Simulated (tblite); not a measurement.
**SiH3BrO2 (SMILES O[SiH](O)Br) at GFN2-xTB**

What is the electronic atomisation energy of SiH3BrO2 at GFN2-xTB? 

Program for the calculation: tblite 0.8.0.

12 further runs of the same task are left out: 12 set aside as unsound or not needed.

**1. Starting point**

SiH3BrO2 has 7 atoms, charge 0, and is taken as a singlet. As SMILES, `O[SiH](O)Br`. The coordinates come from a PBE0-D4/def2-TZVP relaxation. This is one conformer, not always the lowest.

Bond lengths: O1–Si2 1.621 Å, Si2–O3 1.631 Å, Si2–Br4 2.230 Å, O1–H5 0.959 Å, Si2–H6 1.469 Å, O3–H7 0.958 Å. Angles: O1–Si2–O3 109.9°, O1–Si2–Br4 111.9°, O3–Si2–Br4 107.4°, O1–Si2–H6 106.2°, O3–Si2–H6 113.6°, Br4–Si2–H6 107.9°, Si2–O1–H5 118.6°, Si2–O3–H7 117.9°.

**2. Energy and gradient at GFN2-xTB**

xtb_job.py

```python
import json
import numpy as np
from tblite.interface import Calculator

symbols = ["O", "Si", "O", "Br", "H", "H", "H"]
numbers = np.array([8, 14, 8, 35, 1, 1, 1])
positions = np.array([  # bohr
    [0.196343, 2.943626, -0.494730],
    [0.233759, 0.109793, 0.669530],
    [1.436759, -1.848908, -1.382713],
    [-3.642825, -1.257613, 1.597574],
    [-0.587894, 3.207999, -2.107045],
    [1.674486, 0.262672, 3.038491],
    [0.805023, -3.546071, -1.407657],
])

xtb = Calculator("GFN2-xTB", numbers, positions, charge=0, uhf=0)
xtb.set("verbosity", 0)
xtb.set("accuracy", 0.1)
xtb.add("spin-polarization", 1.0)
wfn = xtb.singlepoint()

print(f"total energy: {wfn.get('energy'):.8f} Eh")
eps = np.atleast_2d(wfn.get("orbital-energies")) * 27.211386
occ = np.atleast_2d(wfn.get("orbital-occupations"))
filled = occ.sum(axis=0) if eps.shape[0] == 1 else occ[0]
homo = np.nonzero(filled > 0.5)[0].max()
print("  MO   occupation   energy/eV")
for i in range(max(0, homo - 4), min(eps.shape[1], homo + 5)):
    print(f"{i + 1:4d} {filled[i]:10.4f} {eps[0, i]:12.4f}")
mu = wfn.get("dipole") * 2.541746
print(f"Dipole moment: {np.linalg.norm(mu):.4f} D, components " + " ".join(f"{c:.4f}" for c in mu))
q = wfn.get("charges")
g = wfn.get("gradient")
print("atom     charge      dE/dx        dE/dy        dE/dz   (Eh/bohr)")
for i, s in enumerate(symbols):
    print(f"{s:<2}{i + 1:<3} {q[i]:9.4f} {g[i, 0]:12.7f} {g[i, 1]:12.7f} {g[i, 2]:12.7f}")
print(f"gradient norm {np.linalg.norm(g):.6f} Eh/bohr")
out = {k: np.asarray(wfn.get(k)).tolist() for k in ("energy", "gradient", "charges", "dipole", "orbital-energies", "orbital-occupations")}
out.update(symbols=symbols, positions=(positions * 0.529177210903).tolist())
json.dump(out, open("results.json", "w"))
```

On the command line:

```console
$ python xtb_job.py
```

Output:

```text
total energy: -15.62289699 Eh
  MO   occupation   energy/eV
   9     1.0000     -13.6335
  10     1.0000     -13.1428
  11     1.0000     -12.1174
  12     1.0000     -11.5103
  13     1.0000     -11.4886
  14     0.0000      -4.7387
  15     0.0000      -4.2226
  16     0.0000      -3.5992
  17     0.0000      -1.8433
Dipole moment: 3.8307 D, components 3.2869 0.3356 -1.9386
atom     charge      dE/dx        dE/dy        dE/dz   (Eh/bohr)
O 1     -0.4667    0.0042766    0.0112133    0.0000082
Si2      0.6108   -0.0105753   -0.0044844   -0.0043993
O 3     -0.4726    0.0099897   -0.0003731   -0.0061294
Br4     -0.2467   -0.0025021   -0.0017011    0.0016195
H 5      0.3179   -0.0025900   -0.0024135   -0.0027200
H 6     -0.0583    0.0061522   -0.0001948    0.0099035
H 7      0.3156   -0.0047511   -0.0020463    0.0017175
gradient norm 0.025104 Eh/bohr
```

Wall time 0.27 s (1 thread of Intel Xeon at 2.50GHz (Skylake/Cascade Lake), shared host).

**3. The Br atom: a single-point energy at GFN2-xTB**

input.xyz

```xyz
1

Br     0.000000     0.000000     0.000000
```

script.py

```python
import json
import numpy as np
from ase.io import read
from tblite.ase import TBLite
from ase.units import kJ, mol as mol_
from ase.units import Debye

system = read("input.xyz")
start = system.get_positions()

system.calc = TBLite(
    method="GFN2-xTB",
    multiplicity=2,
    accuracy=0.1,
    spin_polarization=1.0,
)
print(f"Energy: {system.get_potential_energy() / (kJ / mol_):.6f} kJ/mol")
print(f"Dipole: {np.linalg.norm(system.get_dipole_moment()) / Debye:.4f} D")
for a, q in zip(system, system.get_charges()):
    print(f"{a.symbol}{a.index + 1} {q:+.4f}")
json.dump(dict(energy=system.get_potential_energy(), forces=system.get_forces().tolist(), dipole=system.get_dipole_moment().tolist(), charges=system.get_charges().tolist(),
               symbols=system.get_chemical_symbols(), start=start.tolist(), final=system.positions.tolist()), open("results.json", "w"))
```

Run the same way, it converges to -4.05518 Eh (log not shown).

**4. The H atom: the energy at GFN2-xTB**

job.py

```python
import json
import numpy as np
from ase import Atom, Atoms
from tblite.ase import TBLite
from ase.units import Hartree
from ase.units import Debye

molecule = Atoms([
    Atom("H", (0.000000, 0.000000, 0.000000)),
])
start = molecule.get_positions()

molecule.calc = TBLite(
    method="GFN2-xTB",
    charge=0,
    multiplicity=2,
    accuracy=0.1,
    spin_polarization=1.0,
)
print(f"Energy: {molecule.get_potential_energy() / Hartree:.6f} Eh")
print(f"Dipole: {np.linalg.norm(molecule.get_dipole_moment()) / Debye:.4f} D")
print("Charges:", np.round(molecule.get_charges(), 4))
json.dump(dict(energy=molecule.get_potential_energy(), forces=molecule.get_forces().tolist(), dipole=molecule.get_dipole_moment().tolist(), charges=molecule.get_charges().tolist(),
               symbols=molecule.get_chemical_symbols(), start=start.tolist(), final=molecule.positions.tolist()), open("results.json", "w"))
```

Run the same way, it converges to -0.42930 Eh (log not shown).

**5. The O atom: a single-point energy at GFN2-xTB**

run.py

```python
import json
import numpy as np
from tblite.interface import Calculator

symbols = ["O"]
numbers = np.array([8])
positions = np.array([  # bohr
    [0.000000, 0.000000, 0.000000],
])

calculator = Calculator("GFN2-xTB", numbers, positions, charge=0, uhf=2)
calculator.set("verbosity", 0)
calculator.set("accuracy", 0.1)
calculator.add("spin-polarization", 1.0)
result = calculator.singlepoint()

print(f"Energy: {result.get('energy'):.8f} Eh")
eps = np.atleast_2d(result.get("orbital-energies")) * 27.211386
occ = np.atleast_2d(result.get("orbital-occupations"))
filled = occ.sum(axis=0) if eps.shape[0] == 1 else occ[0]
homo = np.nonzero(filled > 0.5)[0].max()
print("  MO   occupation   energy/eV")
for i in range(max(0, homo - 4), min(eps.shape[1], homo + 5)):
    print(f"{i + 1:4d} {filled[i]:10.4f} {eps[0, i]:12.4f}")
mu = result.get("dipole") * 2.541746
print(f"Dipole moment: {np.linalg.norm(mu):.4f} D, components " + " ".join(f"{c:.4f}" for c in mu))
q = result.get("charges")
print("Charges:", " ".join(f"{s}{i + 1}={c:+.4f}" for i, (s, c) in enumerate(zip(symbols, q))))
out = {k: np.asarray(result.get(k)).tolist() for k in ("energy", "gradient", "charges", "dipole", "orbital-energies", "orbital-occupations")}
out.update(symbols=symbols, positions=(positions * 0.529177210903).tolist())
json.dump(out, open("results.json", "w"))
```

Run the same way, it converges to -3.82331 Eh (log not shown).

**6. The Si atom: the energy at GFN2-xTB**

input.xyz

```xyz
1

Si     0.000000     0.000000     0.000000
```

run.py

```python
import json
import numpy as np
from ase.io import read
from tblite.ase import TBLite
from ase.units import Debye

molecule = read("input.xyz")
start = molecule.get_positions()

molecule.calc = TBLite(
    method="GFN2-xTB",
    multiplicity=3,
    accuracy=0.1,
    spin_polarization=1.0,
    verbosity=0,
)
print(f"Potential energy: {molecule.get_potential_energy():.6f} eV")
print(f"Dipole: {np.linalg.norm(molecule.get_dipole_moment()) / Debye:.4f} D")
for a, q in zip(molecule, molecule.get_charges()):
    print(f"{a.symbol}{a.index + 1} {q:+.4f}")
json.dump(dict(energy=molecule.get_potential_energy(), forces=molecule.get_forces().tolist(), dipole=molecule.get_dipole_moment().tolist(), charges=molecule.get_charges().tolist(),
               symbols=molecule.get_chemical_symbols(), start=start.tolist(), final=molecule.positions.tolist()), open("results.json", "w"))
```

Run the same way, it converges to -1.59836 Eh (log not shown).

**7. Outcome**

Level: GFN2-xTB.

```
                                     quantity         value
                       molecule: total energy  -15.62290 Eh
                      molecule: dipole moment        3.83 D
                        molecule: HOMO energy     -11.49 eV
                        molecule: LUMO energy      -4.74 eV
                      molecule: HOMO–LUMO gap       6.75 eV
           molecule: largest force on an atom    0.633 eV/Å
                        Br atom: total energy   -4.05518 Eh
                       Br atom: dipole moment        0.00 D
            Br atom: largest force on an atom    0.000 eV/Å
                         H atom: total energy   -0.42930 Eh
                        H atom: dipole moment        0.00 D
             H atom: largest force on an atom    0.000 eV/Å
                         O atom: total energy   -3.82331 Eh
                        O atom: dipole moment        0.00 D
O atom: HOMO energy (as the program lists it)     -17.02 eV
             O atom: largest force on an atom    0.000 eV/Å
                        Si atom: total energy   -1.59836 Eh
                       Si atom: dipole moment        0.00 D
            Si atom: largest force on an atom    0.000 eV/Å
                electronic atomisation energy     28.160 eV
```

In words: Taking the molecule apart into free atoms costs 28.16 eV (649 kcal/mol), before zero-point energy and without spin-orbit coupling. The largest force (molecule) is 0.63 eV/Å: the shape isn't a stationary point for this species at this level. Tight-binding and semi-empirical models aren't fitted to free atoms, so this value can be far from the true one. Mulliken charges (molecule) run from -0.47 on O3 to +0.61 on Si2.
